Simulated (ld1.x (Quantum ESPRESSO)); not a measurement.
# Pseudopotential generation for samarium: ultrasoft, PBEsol

Do these settings give a usable potential? It is generated, then checked for transferability, scattering, ghosts and hardness.

Method: ld1.x (Quantum ESPRESSO) 7.5, PBEsol, scalar-relativistic.

**1. The atom and the settings**

The settings as typed:

```json
{"element": "samarium (Sm, Z = 62)", "type": "ultrasoft", "frozen core": "[Kr] 4d10", "valence charge": "16", "reference configuration": "4f6 5s2 5p6 5d0 6s2 6p0", "partial waves": "5s (bound): rcut 2.35, rcutus 2.60 bohr; 6s (bound): rcut 2.35, rcutus 2.60 bohr; 5p (bound): rcut 2.50, rcutus 3.40 bohr; 6p (bound, empty): rcut 2.50, rcutus 3.40 bohr; 5d (bound, empty): rcut 2.35, rcutus 3.10 bohr; 5d channel at 1.1 Ry: rcut 2.35, rcutus 3.10 bohr; 4f (bound): rcut 0.75, rcutus 0.95 bohr; 4f channel at 4.55 Ry: rcut 0.75, rcutus 0.95 bohr", "local potential": "all-electron potential smoothed inside 3.35 bohr (lloc = -1)", "core correction": "Bessel-smoothed model core inside 0.75 bohr", "augmentation charge": "PSQ, radius 0.70 bohr"}
```

The nodes and maxima of the atom's own shells, from an earlier all-electron run, set the scale for the radii.

All-electron outer shells of the reference configuration (PBEsol, scalar-relativistic, ld1.x):

```csv
shell,level (eV),outermost node (bohr),outermost maximum (bohr)
4p,-247.18,0.30,0.56
4d,-128.69,0.28,0.59
5s,-43.30,0.69,1.27
5p,-23.25,0.74,1.43
6s,-3.60,1.70,3.66
4f,-2.51,–,0.61
5d,-1.70,0.84,2.17
6p,-1.19,2.06,4.94
```

**2. Generating the potential**

Contents of Sm.in:

```
 &input
   title='Sm', zed=62., rel=1, dft='PBESOL', iswitch=3,
   config='[Xe] 4f6 5d0 6s2 6p0',
   nld=4, rlderiv=3.70, eminld=-5.0, emaxld=5.0, deld=0.02
 /
 &inputp
   pseudotype=3, tm=.true., lloc=-1, rcloc=3.35,
   nlcc=.true., new_core_ps=.true., rcore=0.75,
   which_augfun='PSQ', rmatch_augfun=0.70,
   file_pseudopw='Sm.UPF', file_wfcaegen='ae.wfc', file_wfcncgen='nc.wfc', file_beta='beta', file_chi='chi', file_wfcusgen='us.wfc'
 /
8
5S  1  0   2.00   0.00  2.35  2.60  0.0
6S  2  0   2.00   0.00  2.35  2.60  0.0
5P  2  1   6.00   0.00  2.50  3.40  0.0
6P  3  1   0.00   0.00  2.50  3.40  0.0
5D  3  2   0.00   0.00  2.35  3.10  0.0
5D  3  2   0.00   1.10  2.35  3.10  0.0
4F  4  3   6.00   0.00  0.75  0.95  0.0
4F  4  3   0.00   4.55  0.75  0.95  0.0
 &test
   configts(1)='4f6 5s2 5p6 5d0 6s2 6p0'
 /
```

Started as:

```console
$ ld1.x < Sm.in > Sm.out
```

Output in Sm.out (without the banner and most projector matrices):

```text
     Program LD1 v.7.5
     --------------------------- All-electron run ----------------------------

     Sm
     scalar relativistic calculation

     atomic number is 62.00
     dft =PBESOL   lsd =0 sic =0 latt =0  beta=0.20 tr2=1.0E-14
     Exchange-correlation= PBESOL
                           (   1   4  10   8   0   0   0)
     mesh =1259 r(mesh) =  99.27220 a.u. xmin = -7.00 dx = 0.01250
     1 Ry =  13.60569312 eV, c = 137.03599908

     n l     nl                  e(Ry)          e(Ha)          e(eV)
     1 0     1S 1( 2.00)     -3429.4609     -1714.7305    -46660.1929
     2 0     2S 1( 2.00)      -560.4290      -280.2145     -7625.0243
     2 1     2P 1( 6.00)      -499.9710      -249.9855     -6802.4517
     3 0     3S 1( 2.00)      -122.7710       -61.3855     -1670.3848
     3 1     3P 1( 6.00)      -103.8747       -51.9373     -1413.2867
     4 0     4S 1( 2.00)       -24.3776       -12.1888      -331.6737
     4 1     4P 1( 6.00)       -18.1675        -9.0837      -247.1809
     3 2     3D 1(10.00)       -78.2849       -39.1424     -1065.1201
     5 0     5S 1( 2.00)        -3.1824        -1.5912       -43.2991
     5 1     5P 1( 6.00)        -1.7085        -0.8543       -23.2454
     4 2     4D 1(10.00)        -9.4584        -4.7292      -128.6883
     4 3     4F 1( 6.00)        -0.1844        -0.0922        -2.5083
     5 2     5D 1( 0.00)        -0.1249        -0.0624        -1.6991
     6 0     6S 1( 2.00)        -0.2646        -0.1323        -3.6004
     6 1     6P 1( 0.00)        -0.0876        -0.0438        -1.1916

     final scf error:  2.8E-15 reached in  29 iterations

     Etot =  -20847.073605 Ry,  -10423.536802 Ha, -283638.885979 eV

     Ekin =   22284.230085 Ry,   11142.115042 Ha,  303192.396016 eV
     Encl =  -50759.764611 Ry,  -25379.882306 Ha, -690621.780299 eV
     Eh   =    8091.569994 Ry,    4045.784997 Ha,  110091.418222 eV
     Exc  =    -463.109072 Ry,    -231.554536 Ha,   -6300.919916 eV

     normalization and overlap integrals

     s(1S/1S) =  1.000000  <r> =   0.0227  <r2> =    0.0007  r(max) =   0.0144
     s(2S/2S) =  1.000000  <r> =   0.0970  <r2> =    0.0111  r(max) =   0.0819
     s(2P/2P) =  1.000000  <r> =   0.0855  <r2> =    0.0089  r(max) =   0.0662
     s(3S/3S) =  1.000000  <r> =   0.2550  <r2> =    0.0743  r(max) =   0.2341
     s(3P/3P) =  1.000000  <r> =   0.2534  <r2> =    0.0744  r(max) =   0.2283
     s(4S/4S) =  1.000000  <r> =   0.5793  <r2> =    0.3787  r(max) =   0.5408
     s(4P/4P) =  1.000000  <r> =   0.6134  <r2> =    0.4280  r(max) =   0.5615
     s(3D/3D) =  1.000000  <r> =   0.2310  <r2> =    0.0628  r(max) =   0.1869
     s(5S/5S) =  1.000000  <r> =   1.4093  <r2> =    2.2363  r(max) =   1.2654
     s(5P/5P) =  1.000000  <r> =   1.6611  <r2> =    3.1422  r(max) =   1.4339
     s(4D/4D) =  1.000000  <r> =   0.6709  <r2> =    0.5225  r(max) =   0.5903
     s(4F/4F) =  1.000000  <r> =   1.0190  <r2> =    1.4706  r(max) =   0.6129
     s(5D/5D) =  1.000000  <r> =   3.3263  <r2> =   13.9297  r(max) =   2.1660
     s(6S/6S) =  1.000000  <r> =   4.2999  <r2> =   20.9977  r(max) =   3.6615
     s(6P/6P) =  1.000000  <r> =   5.9959  <r2> =   41.4113  r(max) =   4.9425

     ------------------------ End of All-electron run ------------------------

     --------------------- Generating US pseudopotential ---------------------

      Generating local potential from pseudized AE potential:
      Matching radius rcloc =   3.3500

      Local pseudo, rcloc= 3.313 Estimated cut-off energy=     2.18 Ry

      Computing core charge for nlcc:

       r > 0.76 : true rho core
      Core charge pseudized with two Bessel functions
      Integrated core pseudo-charge :  26.98
      Wfc-us  5S rcutus= 2.580  Estimated cut-off energy=     8.56 Ry
      Wfc-us  6S rcutus= 2.580  Estimated cut-off energy=    17.43 Ry
      Wfc-us  5P rcutus= 3.397  Estimated cut-off energy=     7.71 Ry
      Wfc-us  6P rcutus= 3.397  Estimated cut-off energy=    14.46 Ry
      Wfc-us  5D rcutus= 3.074  Estimated cut-off energy=    12.01 Ry
      Wfc-us  5D rcutus= 3.074  Estimated cut-off energy=    21.36 Ry
      Wfc-us  4F rcutus= 0.949  Estimated cut-off energy=   172.67 Ry
      Wfc-us  4F rcutus= 0.949  Estimated cut-off energy=   218.65 Ry

     Q pseudized with Bessel functions
     Expected ecutrho=    1641.2382 due to l1=  1   l2=  2

     ------------------- End of pseudopotential generation -------------------

     [... the all-electron block is printed once more ...]


     Computing logarithmic derivative in   3.68450
     Computing logarithmic derivative in   3.68450
     Computing the partial wave expansion
     R is outside the sphere for l=    0 j= 0.00
     R is outside the sphere for l=    0 j= 0.00
     R is outside the sphere for l=    1 j= 0.00
     R is outside the sphere for l=    1 j= 0.00
     R is outside the sphere for l=    2 j= 0.00
     R is outside the sphere for l=    2 j= 0.00
     R is outside the sphere for l=    3 j= 0.00
     R is outside the sphere for l=    3 j= 0.00

     ---------------------- Testing the pseudopotential ----------------------

     Sm
     scalar relativistic calculation

     atomic number is 62.00   valence charge is 16.00
     dft =PBESOL   lsd =0 sic =0 latt =0  beta=0.20 tr2=1.0E-14
     mesh =1259 r(mesh) =  99.27220 xmin = -7.00 dx = 0.01250

     n l     nl             e AE (Ry)        e PS (Ry)    De AE-PS (Ry)
     4 3     4F   1( 6.00)       -0.18435       -0.18432       -0.00003
     1 0     5S   1( 2.00)       -3.18243       -3.18240       -0.00002
     2 1     5P   1( 6.00)       -1.70850       -1.70848       -0.00002
     3 2     5D   1( 0.00)       -0.12488       -0.12487       -0.00001
     2 0     6S   1( 2.00)       -0.26463       -0.26462       -0.00000
     3 1     6P   1( 0.00)       -0.08758       -0.08758        0.00000

     eps = 1.7E-15  iter = 12

     Etot =  -20847.073605 Ry,  -10423.536802 Ha, -283638.885979 eV
     Etotps =  -260.635814 Ry,    -130.317907 Ha,   -3546.130903 eV

     Ekin =     103.099122 Ry,      51.549561 Ha,    1402.735009 eV
     Encl =    -300.859992 Ry,    -150.429996 Ha,   -4093.408728 eV
     Ehrt =     149.266229 Ry,      74.633115 Ha,    2030.870506 eV
     Ecxc =    -126.478347 Ry,     -63.239174 Ha,   -1720.825579 eV
     (Ecc =     -96.418369 Ry,     -48.209184 Ha,   -1311.838735 eV)
     Epseu=     -85.662825 Ry,     -42.831413 Ha,   -1165.502111 eV

     ---------------------- End of pseudopotential test ----------------------
```

It took 1.9 s on 1 thread of Neoverse-V1, shared host. (Generation and the later configuration tests together.)

All-electron and pseudo partial waves u(r) = r·R(r), from the program's wave files:

```
r (bohr)    6p AE    6p PS    5d AE   5d PS
   0.170   0.0686   0.0283   0.1387  0.0011
   0.340  -0.0467   0.1083  -0.1121  0.0083
   0.510  -0.1019   0.2267  -0.2284  0.0267
   0.680  -0.0258   0.3638  -0.1452  0.0595
   0.850   0.0752   0.4970   0.0129  0.1074
   1.020   0.1473   0.6048   0.1713  0.1685
   1.190   0.1797   0.6703   0.3031  0.2387
   1.360   0.1780   0.6838   0.4027  0.3123
   1.530   0.1518   0.6438   0.4729  0.3832
   1.700   0.1100   0.5569   0.5189  0.4456
   1.870   0.0596   0.4360   0.5460  0.4951
   2.040   0.0054   0.2970   0.5589  0.5292
   2.210  -0.0491   0.1563   0.5615  0.5477
   2.380  -0.1018   0.0272   0.5568  0.5526
   2.550  -0.1515  -0.0814   0.5471  0.5470
   2.720  -0.1975  -0.1662   0.5342  0.5348
   2.890  -0.2395  -0.2292   0.5193  0.5195
   3.060  -0.2774  -0.2754   0.5032  0.5032
   3.230  -0.3112  -0.3111   0.4865  0.4865
   3.400  -0.3411  -0.3411   0.4695  0.4695
   3.570  -0.3670  -0.3670   0.4523  0.4523
   3.740  -0.3892  -0.3892   0.4351  0.4351
   3.910  -0.4078  -0.4078   0.4179  0.4179
   4.080  -0.4230  -0.4230   0.4008  0.4008
   4.250  -0.4350  -0.4350   0.3838  0.3838
   4.420  -0.4439  -0.4439   0.3670  0.3670
```

**3. Configuration tests**

Contents of Sm.test.in:

```
 &input
   title='Sm', zed=62., rel=1, dft='PBESOL', iswitch=2,
   config='[Xe] 4f6 5d0 6s2 6p0'
 /
 &test
   file_pseudo='Sm.UPF', nconf=8,
   configts(1)='4f6 5s2 5p6 5d0 6s2 6p0',
   configts(2)='4f6 5s2 5p6 5d0 6s1 6p0',
   configts(3)='4f6 5s2 5p6 5d0 6s0 6p0',
   configts(4)='4f5 5s2 5p6 5d0 6s0 6p0',
   configts(5)='4f6 5s1 5p6 5d0 6s2 6p0',
   configts(6)='4f5 5s2 5p6 5d0 6s2 6p0',
   configts(7)='4f6 5s2 5p6 5d0 6s0 6p2',
   configts(8)='4f6 5s2 5p6 5d1 6s1 6p0'
 /
```

Started as:

```console
$ ld1.x < Sm.test.in > Sm.test.out
```

Sm.test.out, the pseudopotential blocks:

```text
     ---------------------- Testing the pseudopotential ----------------------

     Sm
     scalar relativistic calculation

     atomic number is 62.00   valence charge is 16.00
     dft =PBESOL   lsd =0 sic =0 latt =0  beta=0.20 tr2=1.0E-14
     mesh =1259 r(mesh) =  99.27220 xmin = -7.00 dx = 0.01250

     n l     nl             e AE (Ry)        e PS (Ry)    De AE-PS (Ry)
     4 3     4F   1( 6.00)       -0.18435       -0.18432       -0.00003
     1 0     5S   1( 2.00)       -3.18243       -3.18240       -0.00002
     2 1     5P   1( 6.00)       -1.70850       -1.70848       -0.00002
     3 2     5D   1( 0.00)       -0.12488       -0.12487       -0.00001
     2 0     6S   1( 2.00)       -0.26463       -0.26462       -0.00000
     3 1     6P   1( 0.00)       -0.08758       -0.08758        0.00000

     eps = 6.4E-16  iter = 12

     Etot =  -20847.073605 Ry,  -10423.536802 Ha, -283638.885978 eV
     Etotps =  -260.635814 Ry,    -130.317907 Ha,   -3546.130905 eV

     Ekin =     103.099122 Ry,      51.549561 Ha,    1402.735009 eV
     Encl =    -300.859992 Ry,    -150.429996 Ha,   -4093.408730 eV
     Ehrt =     149.266229 Ry,      74.633115 Ha,    2030.870508 eV
     Ecxc =    -126.478347 Ry,     -63.239174 Ha,   -1720.825579 eV
     (Ecc =     -96.418369 Ry,     -48.209184 Ha,   -1311.838735 eV)
     Epseu=     -85.662825 Ry,     -42.831413 Ha,   -1165.502113 eV

     ---------------------- End of pseudopotential test ----------------------

     ---------------------- Testing the pseudopotential ----------------------

     Sm
     [...]
     n l     nl             e AE (Ry)        e PS (Ry)    De AE-PS (Ry)
     4 3     4F   1( 6.00)       -0.63325       -0.63253       -0.00072
     1 0     5S   1( 2.00)       -3.63642       -3.63633       -0.00009
     2 1     5P   1( 6.00)       -2.16131       -2.16146        0.00015
     3 2     5D   1( 0.00)       -0.53032       -0.53028       -0.00004
     2 0     6S   1( 1.00)       -0.61850       -0.61849       -0.00001
     3 1     6P   1( 0.00)       -0.38770       -0.38663       -0.00107

     eps = 4.9E-15  iter = 10

     Etot =  -20846.635297 Ry,  -10423.317649 Ha, -283632.922500 eV
     Etotps =  -260.197345 Ry,    -130.098672 Ha,   -3540.165225 eV
     dEtot_ae =       0.438308 Ry
     dEtot_ps =       0.438469 Ry,   Delta E=      -0.000162 Ry

     [...]
     ---------------------- End of pseudopotential test ----------------------

     ---------------------- Testing the pseudopotential ----------------------

     Sm
     [...]
     n l     nl             e AE (Ry)        e PS (Ry)    De AE-PS (Ry)
     4 3     4F   1( 6.00)       -1.15663       -1.15597       -0.00067
     1 0     5S   1( 2.00)       -4.16597       -4.16647        0.00050
     2 1     5P   1( 6.00)       -2.68645       -2.68783        0.00138
     3 2     5D   1( 0.00)       -0.99661       -0.99668        0.00007
     2 0     6S   1( 0.00)       -1.00026       -1.00047        0.00020
     3 1     6P   1( 0.00)       -0.70976       -0.70241       -0.00735  !

     eps = 4.7E-15  iter = 11

     Etot =  -20845.827766 Ry,  -10422.913883 Ha, -283621.935472 eV
     Etotps =  -259.389483 Ry,    -129.694741 Ha,   -3529.173698 eV
     dEtot_ae =       1.245839 Ry
     dEtot_ps =       1.246332 Ry,   Delta E=      -0.000492 Ry

     [...]
     ---------------------- End of pseudopotential test ----------------------
```

5 tests gave no usable energy difference (4f5 5s2 5p6 5d0 6s0 6p0; 4f6 5s1 5p6 5d0 6s2 6p0; 4f5 5s2 5p6 5d0 6s2 6p0; 4f6 5s2 5p6 5d0 6s0 6p2; others); the test run stopped with "negative rho".

The tests as a table, with energies relative to 4f6 5s2 5p6 5d0 6s2 6p0.

| valence configuration | charge | ΔE all-electron (eV) | error AE − PS (meV) |
| --- | --- | --- | --- |
| 4f6 5s2 5p6 5d0 6s1 6p0 | +1 | 5.963 | -2.2 |
| 4f6 5s2 5p6 5d0 6s0 6p0 | +2 | 16.951 | -6.7 |

**4. Logarithmic derivatives**

Taken from the files of the generation run. The phase is arctan(r·u′/u) with u = r·R, unwrapped, with energies in Ry. A pole is an energy at which the radial function vanishes at the test radius. The pseudo phase is shifted by a multiple of π to meet the all-electron one at the reference energy. Levels narrower than the energy grid can be missing from the poles. The last column is the largest difference on the grid between −1 and +1 Ry.

```tsv
channel	radius (bohr)	reference (Ry)	poles AE	poles PS	window around the reference with phases within 0.05 rad (Ry)	largest difference near zero (rad)
s	3.68	-0.26	-3.17, 0.98	-3.17, 0.97, 4.93	below 2.4	0.002
p	3.68	-0.09	-1.67, 1.84	-1.67, 1.55	below 1.6	0.036
d	3.68	-0.12	0.24, 3.46	0.24, 3.40	below 4.8	0.000
f	3.68	-0.18	-0.17, 2.22	-0.17, 2.30	below 0.7	0.172
```

Phases (rad) along the scan:

| E (Ry) | f AE | f PS | s AE | s PS |
| --- | --- | --- | --- | --- |
| -5.00 | 1.454 | 1.454 | 1.441 | 1.441 |
| -4.48 | 1.448 | 1.448 | 1.432 | 1.432 |
| -3.96 | 1.441 | 1.441 | 1.421 | 1.421 |
| -3.44 | 1.433 | 1.433 | 1.402 | 1.402 |
| -2.92 | 1.423 | 1.423 | -1.740 | -1.740 |
| -2.40 | 1.410 | 1.410 | -1.769 | -1.769 |
| -1.88 | 1.393 | 1.393 | -1.806 | -1.806 |
| -1.36 | 1.369 | 1.370 | -1.872 | -1.872 |
| -0.84 | 1.332 | 1.333 | -2.032 | -2.032 |
| -0.32 | 1.234 | 1.237 | -2.893 | -2.893 |
| 0.20 | -1.947 | -1.939 | -4.398 | -4.399 |
| 0.72 | -2.364 | -2.309 | -4.654 | -4.655 |
| 1.24 | -4.076 | -3.960 | -4.759 | -4.761 |
| 1.76 | -4.577 | -4.548 | -4.843 | -4.851 |
| 2.28 | -4.725 | -4.708 | -4.967 | -4.998 |
| 2.80 | -4.835 | -4.820 | -5.359 | -5.669 |
| 3.32 | -5.030 | -5.006 | -7.113 | -7.427 |
| 3.84 | -6.409 | -6.329 | -7.609 | -7.701 |
| 4.36 | -7.580 | -7.579 | -7.734 | -7.793 |
| 4.88 | -7.743 | -7.742 | -7.794 | -7.849 |

**5. Plane-wave convergence, by spherical Bessel functions**

A separate test, outside the generator: the pseudo-atom's Hamiltonian at the reference potential is diagonalised in spherical Bessel functions j_l(qr) that vanish at 20 bohr, with q² up to the cutoff.

All-electron valence levels (Ry): 5s -3.1824, 6s -0.2646, 5p -1.7085, 6p -0.0876, 5d -0.1249, 4f -0.1844. The lowest levels of each channel (Ry) by cutoff; the last column sums, over occupied levels, occupation times the distance from the level at 400 Ry. A positive value at high cutoff is not a bound level.

| cutoff (Ry) | s #1 | s #2 | p #1 | p #2 | d #1 | f #1 | Σ f·Δε (mRy) |
| --- | --- | --- | --- | --- | --- | --- | --- |
| 8 | -3.1814 | -0.2427 | -1.7083 | -0.0663 | -0.1228 | 0.0932 | 1713.4 |
| 25 | -3.1824 | -0.2647 | -1.7085 | -0.0875 | -0.1250 | 0.0932 | 1666.0 |
| 50 | -3.1824 | -0.2647 | -1.7085 | -0.0876 | -0.1250 | 0.0932 | 1665.6 |
| 100 | -3.1824 | -0.2647 | -1.7085 | -0.0876 | -0.1250 | -0.0085 | 1055.5 |
| 180 | -3.1824 | -0.2647 | -1.7085 | -0.0876 | -0.1250 | -0.1819 | 15.4 |
| 230 | -3.1824 | -0.2647 | -1.7085 | -0.0876 | -0.1250 | -0.1839 | 2.9 |
| 400 | -3.1824 | -0.2647 | -1.7085 | -0.0876 | -0.1250 | -0.1844 | 0.0 |

The sum stays within 10 mRy from 230 Ry and within 1 mRy only somewhere over 300 Ry. The sum leaves out empty levels, which can need more. Ghost test: no level below the all-electron spectrum of its channel (s, p, d, f tested).

**6. Results**

| quantity | value |
| --- | --- |
| cutoffs for 10 and 1 mRy, occupied levels | 230 Ry and over 300 Ry |
| bound ghosts | none found |
| largest test error (AE − PS) | -6.7 meV, for 4f6 5s2 5p6 5d0 6s0 6p0 (5 tests unsolved) |
| largest phase difference near zero energy, channels read | 0.172 rad |
| lowest eigenvalue of the overlap (Bessel basis) | 0.095 (p) |
| density cutoff estimated by the generator | 1641 Ry |

What this shows: The worst unpolarised test, 4f6 5s2 5p6 5d0 6s0 6p0, is off by 6.7 meV on 17.0 eV; by total energies transferability rates as good where solved. The test run broke off, so later configurations gave nothing; the verdict rests on few tests. The potential is very hard: the looser tolerance needs 230 Ry. The tighter tolerance needs over 300 Ry, and converged work needs a cutoff nearer that. The slowest occupied level is 4f: taken alone it needs 230 Ry to come within 1 mRy, against 15 Ry for 6s. No bound ghost shows below the valence levels. Of the channels read, f scatters worst near zero energy, by up to 0.17 rad.
